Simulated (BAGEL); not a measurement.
**BF3H3N (SMILES [NH3+][B-](F)(F)F) at HF/3-21G (density fitting with qzvpp-jkfit)**

What is the energy change on altering one bond length of BF3H3N at HF/3-21G (density fitting with qzvpp-jkfit)? 

The calculation is run with BAGEL 1.2.2.

**1. Starting point**

BF3H3N has 8 atoms, charge 0, and is taken as a singlet. As SMILES, `[NH3+][B-](F)(F)F`. Geometry: relaxed at PBE0-D4/def2-TZVP.

Bond lengths: N1–B2 1.674 Å, B2–F3 1.368 Å, B2–F4 1.368 Å, B2–F5 1.368 Å, N1–H6 1.015 Å, N1–H7 1.015 Å, N1–H8 1.015 Å. Some angles: N1–B2–F3 104.1°, N1–B2–F4 104.1°, N1–B2–F5 104.1°, F3–B2–F4 114.2°, F3–B2–F5 114.2°, F4–B2–F5 114.2°, B2–N1–H6 110.1°, B2–N1–H7 110.1°, B2–N1–H8 110.1°, H6–N1–H7 108.9°.

**2. The energy at HF/3-21G (density fitting with qzvpp-jkfit)**

The input, calc.json:

```json
{ "bagel": [

{
  "title": "molecule",
  "basis": "3-21g",
  "df_basis": "qzvpp-jkfit",
  "angstrom": true,
  "geometry": [
    { "atom": "N", "xyz": [   -0.501800,   -0.052400,    0.645700 ] },
    { "atom": "B", "xyz": [    0.531500,    0.038700,   -0.668100 ] },
    { "atom": "F", "xyz": [    1.521100,   -0.860400,   -0.378100 ] },
    { "atom": "F", "xyz": [   -0.251400,   -0.312100,   -1.733900 ] },
    { "atom": "F", "xyz": [    0.943600,    1.343300,   -0.679400 ] },
    { "atom": "H", "xyz": [   -1.280300,    0.587300,    0.522000 ] },
    { "atom": "H", "xyz": [   -0.006300,    0.194600,    1.496700 ] },
    { "atom": "H", "xyz": [   -0.864300,   -0.996100,    0.739300 ] }
  ]
},
{ "title": "hf" },
{ "title": "print", "file": "orbitals.molden", "orbitals": true }

]}
```

Run with:

```console
$ BAGEL_NUM_THREADS=1 BAGEL calc.json > calc.out
```

The log of the run:

```text
* using 1 threads per process

  ===============================================================
  ===============================================================

  *** Geometry ***

  { "atom" : "N", "xyz" : [     -0.948265,     -0.099022,      1.220196 ] },
  { "atom" : "B", "xyz" : [      1.004389,      0.073132,     -1.262526 ] },
  { "atom" : "F", "xyz" : [      2.874462,     -1.625920,     -0.714505 ] },
  { "atom" : "F", "xyz" : [     -0.475077,     -0.589784,     -3.276596 ] },
  { "atom" : "F", "xyz" : [      1.783146,      2.538469,     -1.283880 ] },
  { "atom" : "H", "xyz" : [     -2.419416,      1.109836,      0.986437 ] },
  { "atom" : "H", "xyz" : [     -0.011905,      0.367741,      2.828353 ] },
  { "atom" : "H", "xyz" : [     -1.633290,     -1.882356,      1.397075 ] },

  Number of auxiliary basis functions:      437

  Since a DF basis is specified, we compute 2- and 3-index integrals:
    o Being stored without compression. Storage requirement is 0.009 GB

  Number of basis functions:       51
  Number of electrons      :       42

    * METHOD: MOLECULE                             0.12

  *** RHF ***

  === Nuclear Repulsion ===
   191.4391230846

      * DIIS with orbital gradients will be used.

  === RHF iteration (3-21g) ===
      0       -377.20160295          0.03261086           0.03
      1       -377.36226952          0.01630726           0.03
      2       -377.40400657          0.00122399           0.03
      3       -377.40452778          0.00034979           0.03
      4       -377.40455338          0.00009059           0.03
      5       -377.40455671          0.00001348           0.03
      6       -377.40455679          0.00000212           0.03
      7       -377.40455679          0.00000034           0.03
      8       -377.40455679          0.00000010           0.03
      9       -377.40455679          0.00000003           0.03
     10       -377.40455679          0.00000001           0.03
    * SCF iteration converged.

    * Permanent dipole moment:
           (    1.672694,     0.147693,    -2.127213) a.u.

    * METHOD: HF                                   0.42

    * METHOD: PRINT                                0.01

  ===============================================================
```

Wall time 0.73 s (1 thread of Arm Neoverse V2, shared host).

**3. The distorted shape, same level**

The input, hf.json:

```json
{ "bagel": [

{
  "title": "molecule",
  "basis": "3-21g",
  "df_basis": "qzvpp-jkfit",
  "angstrom": "true",
  "geometry": [
    { "atom": "N", "xyz": [      -0.898177,      -0.249988,      -0.035060 ] },
    { "atom": "B", "xyz": [       0.135123,      -0.158888,      -1.348860 ] },
    { "atom": "F", "xyz": [       1.124723,      -1.057988,      -1.058860 ] },
    { "atom": "F", "xyz": [      -0.647777,      -0.509688,      -2.414660 ] },
    { "atom": "F", "xyz": [       0.547223,       1.145712,      -1.360160 ] },
    { "atom": "H", "xyz": [      -1.676677,       0.389712,      -0.158760 ] },
    { "atom": "H", "xyz": [      -0.006300,       0.194600,       1.496700 ] },
    { "atom": "H", "xyz": [      -1.260677,      -1.193688,       0.058540 ] }
  ]
},

{ "title": "hf" },

{ "title": "print", "file": "orbitals.molden", "orbitals": "true" }

]}
```

Run with:

```console
$ BAGEL_NUM_THREADS=1 BAGEL hf.json > hf.out
```

The log of the run:

```text
* using 1 threads per process

  ===============================================================
  ===============================================================

  *** Geometry ***

  { "atom" : "N", "xyz" : [     -1.697309,     -0.472409,     -0.066254 ] },
  { "atom" : "B", "xyz" : [      0.255345,     -0.300255,     -2.548976 ] },
  { "atom" : "F", "xyz" : [      2.125418,     -1.999308,     -2.000955 ] },
  { "atom" : "F", "xyz" : [     -1.224121,     -0.963171,     -4.563046 ] },
  { "atom" : "F", "xyz" : [      1.034102,      2.165082,     -2.570330 ] },
  { "atom" : "H", "xyz" : [     -3.168460,      0.736449,     -0.300013 ] },
  { "atom" : "H", "xyz" : [     -0.011905,      0.367741,      2.828353 ] },
  { "atom" : "H", "xyz" : [     -2.382334,     -2.255743,      0.110625 ] },

  Number of auxiliary basis functions:      437

  Since a DF basis is specified, we compute 2- and 3-index integrals:
    o Being stored without compression. Storage requirement is 0.009 GB

  Number of basis functions:       51
  Number of electrons      :       42

    * METHOD: MOLECULE                             0.13

  *** RHF ***

  === Nuclear Repulsion ===
   188.5942617645

      * DIIS with orbital gradients will be used.

  === RHF iteration (3-21g) ===
      0       -377.00689886          0.03382649           0.03
      1       -377.18489095          0.01823760           0.03
      2       -377.23703090          0.00177542           0.03
      3       -377.23842174          0.00099117           0.03
      4       -377.23861803          0.00019894           0.03
      5       -377.23864292          0.00002805           0.03
      6       -377.23864332          0.00000927           0.03
      7       -377.23864334          0.00000339           0.03
      8       -377.23864335          0.00000138           0.03
      9       -377.23864335          0.00000053           0.03
     10       -377.23864335          0.00000024           0.03
     11       -377.23864335          0.00000013           0.03
     12       -377.23864335          0.00000004           0.03
     13       -377.23864335          0.00000001           0.03
     14       -377.23864335          0.00000001           0.03
    * SCF iteration converged.

    * Permanent dipole moment:
           (    1.533331,     0.072328,    -2.409388) a.u.

    * METHOD: HF                                   0.59

    * METHOD: PRINT                                0.01

  ===============================================================
```

It took 0.89 s on 1 thread of Arm Neoverse V2, shared host.

**4. Outcome**

At HF/3-21G (density fitting with qzvpp-jkfit):

| quantity | value |
| --- | --- |
| first shape: total energy | -377.40456 Eh |
| first shape: dipole moment | 6.89 D |
| first shape: HOMO energy | -14.78 eV |
| first shape: LUMO energy | 5.31 eV |
| first shape: HOMO–LUMO gap | 20.09 eV |
| distorted shape: total energy | -377.23864 Eh |
| distorted shape: dipole moment | 7.26 D |
| distorted shape: HOMO energy | -13.75 eV |
| distorted shape: LUMO energy | -0.60 eV |
| distorted shape: HOMO–LUMO gap | 13.15 eV |
| energy change with the N1–H7 bond stretched from 1.015 to 1.827 Å | 4.515 eV |

One bond (distorted shape) is far stretched, which a spin-restricted single reference describes badly; a broken-symmetry solution may lie lower. With the N1–H7 bond stretched from 1.015 to 1.827 Å the energy rises by 4.51 eV (104 kcal/mol). The first shape isn't relaxed at this level, so the change isn't measured from a minimum. A restricted reference can't describe the breaking bond well at this length.
